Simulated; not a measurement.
**Two self-consistent states of NiF3**

An SCF can end in more than one state. Here NiF3, a borrowed structure type, volume estimated, is run from each state found earlier: which lies lowest, and what else changes?

Program: an electronic-structure code. Level of theory: DFT, r2SCAN, plane waves, PAW. These are calculated values, not measurements.

## (1) The structure

The structure is trigonal, space group R-3c (No. 167). Conventional cell: a = 4.983 Å, b = 4.983 Å, c = 13.206 Å, α = 90.00°, β = 90.00°, γ = 120.00°. Ni (site symmetry -3) is surrounded by 6 F at 1.90 Å. Around F (site symmetry 2) lie 2 Ni at 1.90 Å.

Structure file:

```xyz
8
Lattice="2.4916 4.3156 0.0000 -2.4916 4.3156 0.0000 0.0000 -2.8771 4.4021" Properties=species:S:1:pos:R:3 pbc="T T T"
Ni    0.0000    0.0000    0.0000
Ni    0.0000    2.8771    2.2010
F     0.5746    4.3156    3.3015
F    -1.5331    2.6554    3.3015
F     0.9585    1.6602    3.3015
F    -0.5746    1.4385    1.1005
F     1.5331    3.0988    1.1005
F    -0.9585    4.0940    1.1005
```

The states: A, no atom with a moment over 0.3 μB (no spin polarisation); B, Ni1 up, Ni2 up (collinear spin). Each run reads its own saved solution as saved_state.

## (2) Run from state A

input.yaml reads:

```yaml
crystal:
  lattice:
    - [2.49163696, 4.31563901, 0.0]
    - [-2.49163696, 4.31563901, 0.0]
    - [0.0, -2.87709301, 4.40205679]
  atoms:
    - { symbol: Ni, position: [0.0, 0.0, 0.0] }
    - { symbol: Ni, position: [0.5, 0.5, 0.5] }
    - { symbol: F, position: [0.8653, 0.6347, 0.75] }
    - { symbol: F, position: [0.25, 0.8653, 0.75] }
    - { symbol: F, position: [0.6347, 0.25, 0.75] }
    - { symbol: F, position: [0.1347, 0.3653, 0.25] }
    - { symbol: F, position: [0.75, 0.1347, 0.25] }
    - { symbol: F, position: [0.3653, 0.75, 0.25] }
kpoints:
  mp_grid: { grid: [5, 5, 5], shift: [0, 0, 0] }
magnetization:
  spin_polarized: false
scf:
  occupations: { method: fermi_dirac }
  lower_state_search: "off"
  max_iter: 200
hamiltonian:
  pseudopotentials: { kind: paw }
  xc: r2scan
basis:
  ecutwfc: 500
  fft_grid_basis: typed
output:
  forces: true
  stress: true
  eigenvalues: true
  bader: true
  populations: true
  elf: true
  write_potential: true
  volumetric_format: npy
  dos:
    e_range: [-12, 8]
    de: 0.05
    projected: { site_lists: { F: [F], Ni: [Ni] } }
  write_density: true
checkpoint:
  read: saved_state
```

Run with:

```console
$ dft run input.yaml --threads 1 --pin off --max-ram 2560MiB --backend cpu --events-out ev --progress --plain --runs-dir out
```

## (4) Run from state B

input.yaml, as its differences from that of step 2:

```diff
@@ -14,6 +14,20 @@
     - { symbol: F, position: [0.3653, 0.75, 0.25] }
+  symmetry: { detect: false, time_reversal: true }
 kpoints:
   mp_grid: { grid: [5, 5, 5], shift: [0, 0, 0] }
+  band_path:
+    path:
+      - [0.0, 0.0, 0.0]
+      - [0.0, 0.0, 0.5]
+      - [0.262139, -0.262139, 0.5]
+      - [0.262139, -0.47572201, 0.237861]
+      - [0.5, 0.0, 0.0]
+      - [0.0, 0.0, 0.0]
+      - [0.3689305, -0.3689305, 0.0]
+      - [0.262139, -0.3689305, 0.3689305]
+      - [0.0, -0.5, 0.5]
+      - [0.0, 0.0, 0.0]
+    npoints: 7
 magnetization:
-  spin_polarized: false
+  spin_polarized: true
 scf:
```

(Steps that only read results are left out.)

**Question.** What will these runs give? Wanted: for each run, free energy; largest site moment; size of the net moment; gap; pressure; largest force.

The runs gave:

```csv
state,free energy (meV/atom),largest site moment (μB),size of the net moment (μB/cell),gap (eV),pressure (GPa),largest force (eV/Å),SCF cycles
A,104.9,–,–,metal,-10.0,0.35,7
B,0.0,0.98,2.02,metal,-8.4,0.24,16
```

**Reading.** State B wins by 104.9 meV per atom over A. At the same volume their pressures differ by 1.5 GPa, the state with the larger moments having the higher pressure, so it wants the larger volume. Not all runs allow spin: where it is off, the gap in energy is mostly the cost of forbidding moments, not two ends of one search.

Caveats: a 3d oxide or halide that comes out metallic without a U or exact exchange, which may be an insulator in nature; the k mesh is coarse for a cell without a gap.

Time and hardware: of two timed runs behind this (inputs of 8 atoms), the shorter took 58 s of wall time and the longer 5.7 min, on one thread of Arm Neoverse V2. The hosts were shared with other jobs. The program was a development build.
